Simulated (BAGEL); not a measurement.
**C5H12Si (vinyltrimethylsilane): a chain of runs**

Wanted: a series of 8 runs (RI-MP2/def2-SV(P)) of C5H12Si. 

The calculation is run with BAGEL 1.2.2.

## Step 1: The structure to begin with

The species is C5H12Si (18 atoms), meant as a singlet with charge 0. SMILES: `C=C[Si](C)(C)C`. One bond was lengthened or shortened from a relaxed shape.

Some bond lengths: C1–C2 1.330 Å, C2–Si3 1.589 Å, Si3–C4 1.873 Å, Si3–C5 1.875 Å, Si3–C6 1.875 Å, C1–H7 1.087 Å, C1–H8 1.087 Å, C2–H9 1.091 Å, C4–H10 1.093 Å, C4–H11 1.093 Å, C4–H12 1.093 Å, C5–H13 1.093 Å, C5–H14 1.094 Å, C5–H15 1.093 Å, C6–H16 1.093 Å, C6–H17 1.093 Å. Some angles: C1–C2–Si3 124.8°, C2–Si3–C4 109.7°, C2–Si3–C5 108.9°, C2–Si3–C6 108.9°, C4–Si3–C5 110.1°, C4–Si3–C6 110.1°, C5–Si3–C6 109.2°, C1–C2–H9 117.2°, Si3–C2–H9 118.0°, C2–C1–H7 122.5°.

## Step 2: The energy at RI-MP2/def2-SV(P) (density fitting with svp-jkfit) (run 1)

Contents of job.json:

```json
{ "bagel" : [

{
  "title" : "molecule",
  "basis" : "def2-sv_p_.json",
  "df_basis" : "svp-jkfit",
  "angstrom" : true,
  "geometry" : [
    { "atom" : "C", "xyz" : [      -2.185961,      -0.552370,       0.480261 ] },
    { "atom" : "C", "xyz" : [      -1.322491,       0.049940,      -0.333089 ] },
    { "atom" : "Si", "xyz" : [       0.250010,       0.097990,      -0.111240 ] },
    { "atom" : "C", "xyz" : [       0.693770,      -0.817270,       1.461280 ] },
    { "atom" : "C", "xyz" : [       0.791320,       1.889350,       0.012330 ] },
    { "atom" : "C", "xyz" : [       1.095130,      -0.702450,      -1.581740 ] },
    { "atom" : "H", "xyz" : [      -3.256331,      -0.561850,       0.291151 ] },
    { "atom" : "H", "xyz" : [      -1.860721,      -1.068080,       1.379911 ] },
    { "atom" : "H", "xyz" : [      -1.731481,       0.545130,      -1.215339 ] },
    { "atom" : "H", "xyz" : [       0.218540,      -0.365270,       2.335650 ] },
    { "atom" : "H", "xyz" : [       1.775050,      -0.792910,       1.621980 ] },
    { "atom" : "H", "xyz" : [       0.389440,      -1.865980,       1.413780 ] },
    { "atom" : "H", "xyz" : [       0.321910,       2.383320,       0.866720 ] },
    { "atom" : "H", "xyz" : [       1.875770,       1.963820,       0.132240 ] },
    { "atom" : "H", "xyz" : [       0.516990,       2.446350,      -0.887640 ] },
    { "atom" : "H", "xyz" : [       0.807560,      -1.752570,      -1.676110 ] },
    { "atom" : "H", "xyz" : [       0.825840,      -0.197420,      -2.513330 ] },
    { "atom" : "H", "xyz" : [       2.183160,      -0.657310,      -1.481070 ] }
  ]
},

{ "title" : "hf" },

{ "title" : "mp2", "ncore" : 10 }

]}
```

The basis set def2-SV(P) is read from a file made from the Basis Set Exchange's data (not shown).

Started as:

```console
$ BAGEL_NUM_THREADS=1 BAGEL job.json > job.out
```

What it wrote:

```text
* using 1 threads per process

  ===============================================================
  ===============================================================

  *** Geometry ***

  { "atom" : "C", "xyz" : [     -4.130868,     -1.043828,      0.907562 ] },
  { "atom" : "C", "xyz" : [     -2.499146,      0.094373,     -0.629447 ] },
  { "atom" : "Si", "xyz" : [      0.472450,      0.185174,     -0.210213 ] },
  { "atom" : "C", "xyz" : [      1.311035,     -1.544416,      2.761419 ] },
  { "atom" : "C", "xyz" : [      1.495378,      3.570354,      0.023300 ] },
  { "atom" : "C", "xyz" : [      2.069496,     -1.327438,     -2.989055 ] },
  { "atom" : "H", "xyz" : [     -6.153574,     -1.061743,      0.550196 ] },
  { "atom" : "H", "xyz" : [     -3.516253,     -2.018379,      2.607654 ] },
  { "atom" : "H", "xyz" : [     -3.272025,      1.030146,     -2.296658 ] },
  { "atom" : "H", "xyz" : [      0.412981,     -0.690260,      4.413739 ] },
  { "atom" : "H", "xyz" : [      3.354358,     -1.498383,      3.065098 ] },
  { "atom" : "H", "xyz" : [      0.735935,     -3.526191,      2.671657 ] },
  { "atom" : "H", "xyz" : [      0.608322,      4.503822,      1.637863 ] },
  { "atom" : "H", "xyz" : [      3.544692,      3.711082,      0.249897 ] },
  { "atom" : "H", "xyz" : [      0.976970,      4.622932,     -1.677396 ] },
  { "atom" : "H", "xyz" : [      1.526067,     -3.311877,     -3.167389 ] },
  { "atom" : "H", "xyz" : [      1.560611,     -0.373070,     -4.749505 ] },
  { "atom" : "H", "xyz" : [      4.125574,     -1.242136,     -2.798817 ] },

  Number of auxiliary basis functions:      719

  Since a DF basis is specified, we compute 2- and 3-index integrals:
    o Being stored without compression. Storage requirement is 0.072 GB

  Number of basis functions:      112
  Number of electrons      :       56

    * METHOD: MOLECULE                             0.68

  *** RHF ***

  === Nuclear Repulsion ===
   310.3455777945

      * DIIS with orbital gradients will be used.

  === RHF iteration (def2-sv_p_.json) ===
      0       -484.69365266          0.01367197           0.19
      1       -484.91717910          0.00535320           0.18
      2       -484.94863909          0.00122949           0.18
      3       -484.95064697          0.00027727           0.18
      4       -484.95072382          0.00007061           0.18
      5       -484.95073019          0.00001615           0.19
      6       -484.95073054          0.00000523           0.18
      7       -484.95073058          0.00000085           0.18
      8       -484.95073058          0.00000029           0.18
      9       -484.95073058          0.00000010           0.18
     10       -484.95073058          0.00000003           0.18
     11       -484.95073058          0.00000002           0.18
     12       -484.95073058          0.00000000           0.18
    * SCF iteration converged.

    * Permanent dipole moment:
           (    0.358672,     0.070052,    -0.045427) a.u.

    * METHOD: HF                                   2.80

  *** RHF ***

  === Nuclear Repulsion ===
   310.3455777945

      * DIIS with orbital gradients will be used.

  === RHF iteration (def2-sv_p_.json) ===
      0       -484.95073058          0.00000000           0.18
    * SCF iteration converged.

    * Permanent dipole moment:
           (    0.358672,     0.070052,    -0.045427) a.u.

  === DF-MP2 calculation ===

    * freezing 10 orbitals
    * 3-index integral transformation done
    * assembly done

      MP2 correlation energy:   -0.7217297066      0.15

      MP2 total energy:       -485.6724602885

    * METHOD: MP2                                  0.57

  ===============================================================
```

It took 4.2 s on 1 thread of Arm Neoverse V1, shared host; peak memory 0.25 GiB.

## Step 3: Bond 3-2 at 1.869 A: a single-point energy at RI-MP2/def2-SV(P) (density fitting with svp-jkfit) (run 2)

Contents of job.json:

```json
{ "bagel": [

{
  "title": "molecule",
  "basis": "def2-sv_p_.json",
  "df_basis": "svp-jkfit",
  "angstrom": "true",
  "geometry": [
    { "atom": "C", "xyz": [      -2.463485,      -0.560850,       0.441108 ] },
    { "atom": "C", "xyz": [      -1.600015,       0.041460,      -0.372242 ] },
    { "atom": "Si", "xyz": [       0.250010,       0.097990,      -0.111240 ] },
    { "atom": "C", "xyz": [       0.693770,      -0.817270,       1.461280 ] },
    { "atom": "C", "xyz": [       0.791320,       1.889350,       0.012330 ] },
    { "atom": "C", "xyz": [       1.095130,      -0.702450,      -1.581740 ] },
    { "atom": "H", "xyz": [      -3.533855,      -0.570330,       0.251998 ] },
    { "atom": "H", "xyz": [      -2.138245,      -1.076560,       1.340758 ] },
    { "atom": "H", "xyz": [      -2.009005,       0.536650,      -1.254492 ] },
    { "atom": "H", "xyz": [       0.218540,      -0.365270,       2.335650 ] },
    { "atom": "H", "xyz": [       1.775050,      -0.792910,       1.621980 ] },
    { "atom": "H", "xyz": [       0.389440,      -1.865980,       1.413780 ] },
    { "atom": "H", "xyz": [       0.321910,       2.383320,       0.866720 ] },
    { "atom": "H", "xyz": [       1.875770,       1.963820,       0.132240 ] },
    { "atom": "H", "xyz": [       0.516990,       2.446350,      -0.887640 ] },
    { "atom": "H", "xyz": [       0.807560,      -1.752570,      -1.676110 ] },
    { "atom": "H", "xyz": [       0.825840,      -0.197420,      -2.513330 ] },
    { "atom": "H", "xyz": [       2.183160,      -0.657310,      -1.481070 ] }
  ]
},

{
  "title": "hf",
  "charge": 0
},

{
  "title": "mp2",
  "charge": 0,
  "ncore": 10
}

]}
```

The basis set def2-SV(P) is read from a file made from the Basis Set Exchange's data (not shown).

Started as:

```console
$ BAGEL_NUM_THREADS=1 BAGEL job.json > job.out
```

What it wrote:

```text
* using 1 threads per process

  ===============================================================
  ===============================================================

  *** Geometry ***

  { "atom" : "C", "xyz" : [     -4.655312,     -1.059853,      0.833573 ] },
  { "atom" : "C", "xyz" : [     -3.023590,      0.078348,     -0.703435 ] },
  { "atom" : "Si", "xyz" : [      0.472450,      0.185174,     -0.210213 ] },
  { "atom" : "C", "xyz" : [      1.311035,     -1.544416,      2.761419 ] },
  { "atom" : "C", "xyz" : [      1.495378,      3.570354,      0.023300 ] },
  { "atom" : "C", "xyz" : [      2.069496,     -1.327438,     -2.989055 ] },
  { "atom" : "H", "xyz" : [     -6.678018,     -1.077768,      0.476207 ] },
  { "atom" : "H", "xyz" : [     -4.040697,     -2.034404,      2.533665 ] },
  { "atom" : "H", "xyz" : [     -3.796469,      1.014122,     -2.370646 ] },
  { "atom" : "H", "xyz" : [      0.412981,     -0.690260,      4.413739 ] },
  { "atom" : "H", "xyz" : [      3.354358,     -1.498383,      3.065098 ] },
  { "atom" : "H", "xyz" : [      0.735935,     -3.526191,      2.671657 ] },
  { "atom" : "H", "xyz" : [      0.608322,      4.503822,      1.637863 ] },
  { "atom" : "H", "xyz" : [      3.544692,      3.711082,      0.249897 ] },
  { "atom" : "H", "xyz" : [      0.976970,      4.622932,     -1.677396 ] },
  { "atom" : "H", "xyz" : [      1.526067,     -3.311877,     -3.167389 ] },
  { "atom" : "H", "xyz" : [      1.560611,     -0.373070,     -4.749505 ] },
  { "atom" : "H", "xyz" : [      4.125574,     -1.242136,     -2.798817 ] },

  Number of auxiliary basis functions:      719

  Since a DF basis is specified, we compute 2- and 3-index integrals:
    o Being stored without compression. Storage requirement is 0.072 GB

  Number of basis functions:      112
  Number of electrons      :       56

    * METHOD: MOLECULE                             0.67

  *** RHF ***

  === Nuclear Repulsion ===
   299.8709957506

      * DIIS with orbital gradients will be used.

  === RHF iteration (def2-sv_p_.json) ===
      0       -484.74958551          0.01362318           0.19
      1       -484.97211376          0.00531382           0.19
      2       -485.00272210          0.00112346           0.19
      3       -485.00460511          0.00011652           0.19
      4       -485.00462488          0.00004243           0.19
      5       -485.00462768          0.00001150           0.19
      6       -485.00462787          0.00000432           0.19
      7       -485.00462790          0.00000170           0.19
      8       -485.00462791          0.00000048           0.19
      9       -485.00462791          0.00000018           0.19
     10       -485.00462791          0.00000004           0.19
     11       -485.00462791          0.00000002           0.19
     12       -485.00462791          0.00000001           0.19
    * SCF iteration converged.

    * Permanent dipole moment:
           (    0.002977,     0.020411,    -0.032622) a.u.

    * METHOD: HF                                   2.87

  *** RHF ***

  === Nuclear Repulsion ===
   299.8709957506

      * DIIS with orbital gradients will be used.

  === RHF iteration (def2-sv_p_.json) ===
      0       -485.00462791          0.00000000           0.19
    * SCF iteration converged.

    * Permanent dipole moment:
           (    0.002977,     0.020411,    -0.032623) a.u.

  === DF-MP2 calculation ===

    * freezing 10 orbitals
    * 3-index integral transformation done
    * assembly done

      MP2 correlation energy:   -0.7170225934      0.15

      MP2 total energy:       -485.7216505033

    * METHOD: MP2                                  0.58

  ===============================================================
```

It took 4.5 s on 1 thread of Arm Neoverse V1, shared host; peak memory 0.25 GiB.

Runs 3 to 5 aren't shown in full; the table further down has their settings and results.

## Step 4: Bond 3-2 at 3.551 A: a single-point energy at RI-MP2/def2-SV(P) (density fitting with svp-jkfit) (run 6)

Contents of job.json:

```json
{ "bagel": [

{
  "title": "molecule",
  "basis": "def2-sv_p_.json",
  "df_basis": "svp-jkfit",
  "angstrom": true,
  "geometry": [
    { "atom": "C", "xyz": [   -4.128526,   -0.611728,    0.206203 ] },
    { "atom": "C", "xyz": [   -3.265056,   -0.009418,   -0.607147 ] },
    { "atom": "Si", "xyz": [    0.250010,    0.097990,   -0.111240 ] },
    { "atom": "C", "xyz": [    0.693770,   -0.817270,    1.461280 ] },
    { "atom": "C", "xyz": [    0.791320,    1.889350,    0.012330 ] },
    { "atom": "C", "xyz": [    1.095130,   -0.702450,   -1.581740 ] },
    { "atom": "H", "xyz": [   -5.198896,   -0.621208,    0.017093 ] },
    { "atom": "H", "xyz": [   -3.803286,   -1.127438,    1.105853 ] },
    { "atom": "H", "xyz": [   -3.674046,    0.485772,   -1.489397 ] },
    { "atom": "H", "xyz": [    0.218540,   -0.365270,    2.335650 ] },
    { "atom": "H", "xyz": [    1.775050,   -0.792910,    1.621980 ] },
    { "atom": "H", "xyz": [    0.389440,   -1.865980,    1.413780 ] },
    { "atom": "H", "xyz": [    0.321910,    2.383320,    0.866720 ] },
    { "atom": "H", "xyz": [    1.875770,    1.963820,    0.132240 ] },
    { "atom": "H", "xyz": [    0.516990,    2.446350,   -0.887640 ] },
    { "atom": "H", "xyz": [    0.807560,   -1.752570,   -1.676110 ] },
    { "atom": "H", "xyz": [    0.825840,   -0.197420,   -2.513330 ] },
    { "atom": "H", "xyz": [    2.183160,   -0.657310,   -1.481070 ] }
  ]
},
{
  "title": "hf"
},
{
  "title": "mp2",
  "ncore": 10
}

]}
```

The basis set def2-SV(P) is read from a file made from the Basis Set Exchange's data (not shown).

Started as:

```console
$ BAGEL_NUM_THREADS=1 BAGEL job.json > job.out
```

What it wrote:

```text
* using 1 threads per process

  ===============================================================
  ===============================================================

  *** Geometry ***

  { "atom" : "C", "xyz" : [     -7.801783,     -1.155998,      0.389667 ] },
  { "atom" : "C", "xyz" : [     -6.170062,     -0.017797,     -1.147342 ] },
  { "atom" : "Si", "xyz" : [      0.472450,      0.185174,     -0.210213 ] },
  { "atom" : "C", "xyz" : [      1.311035,     -1.544416,      2.761419 ] },
  { "atom" : "C", "xyz" : [      1.495378,      3.570354,      0.023300 ] },
  { "atom" : "C", "xyz" : [      2.069496,     -1.327438,     -2.989055 ] },
  { "atom" : "H", "xyz" : [     -9.824490,     -1.173913,      0.032301 ] },
  { "atom" : "H", "xyz" : [     -7.187169,     -2.130549,      2.089759 ] },
  { "atom" : "H", "xyz" : [     -6.942941,      0.917976,     -2.814552 ] },
  { "atom" : "H", "xyz" : [      0.412981,     -0.690260,      4.413739 ] },
  { "atom" : "H", "xyz" : [      3.354358,     -1.498383,      3.065098 ] },
  { "atom" : "H", "xyz" : [      0.735935,     -3.526191,      2.671657 ] },
  { "atom" : "H", "xyz" : [      0.608322,      4.503822,      1.637863 ] },
  { "atom" : "H", "xyz" : [      3.544692,      3.711082,      0.249897 ] },
  { "atom" : "H", "xyz" : [      0.976970,      4.622932,     -1.677396 ] },
  { "atom" : "H", "xyz" : [      1.526067,     -3.311877,     -3.167389 ] },
  { "atom" : "H", "xyz" : [      1.560611,     -0.373070,     -4.749505 ] },
  { "atom" : "H", "xyz" : [      4.125574,     -1.242136,     -2.798817 ] },

  Number of auxiliary basis functions:      719

  Since a DF basis is specified, we compute 2- and 3-index integrals:
    o Being stored without compression. Storage requirement is 0.072 GB

  Number of basis functions:      112
  Number of electrons      :       56

    * METHOD: MOLECULE                             0.65

  *** RHF ***

  === Nuclear Repulsion ===
   263.1253636408

      * DIIS with orbital gradients will be used.

  === RHF iteration (def2-sv_p_.json) ===
      0       -484.47135188          0.01491932           0.19
      1       -484.70875181          0.00969002           0.19
      2       -484.80934002          0.00225602           0.19
      3       -484.81650633          0.00114562           0.19
      4       -484.81821802          0.00020340           0.19
      5       -484.81832803          0.00010238           0.19
      6       -484.81835533          0.00005386           0.19
      7       -484.81836612          0.00001689           0.19
      8       -484.81836718          0.00000587           0.19
      9       -484.81836722          0.00000282           0.19
     10       -484.81836724          0.00000105           0.19
     11       -484.81836724          0.00000025           0.19
     12       -484.81836724          0.00000011           0.19
     13       -484.81836724          0.00000004           0.19
     14       -484.81836724          0.00000001           0.19
     15       -484.81836724          0.00000001           0.19
    * SCF iteration converged.

    * Permanent dipole moment:
           (   -1.866011,    -0.122782,    -0.156191) a.u.

    * METHOD: HF                                   3.46

  *** RHF ***

  === Nuclear Repulsion ===
   263.1253636408

      * DIIS with orbital gradients will be used.

  === RHF iteration (def2-sv_p_.json) ===
      0       -484.81836724          0.00000000           0.19
    * SCF iteration converged.

    * Permanent dipole moment:
           (   -1.866012,    -0.122782,    -0.156192) a.u.

  === DF-MP2 calculation ===

    * freezing 10 orbitals
    * 3-index integral transformation done
    * assembly done

      MP2 correlation energy:   -0.7390353654      0.15

      MP2 total energy:       -485.5574026066

    * METHOD: MP2                                  0.57

  ===============================================================
```

Run time: 4.8 s. Hardware: 1 thread of Arm Neoverse V1, shared host; peak memory 0.25 GiB.

Run 7 isn't shown in full; the table further down has it.

(Part 1 of 2 ends here.)
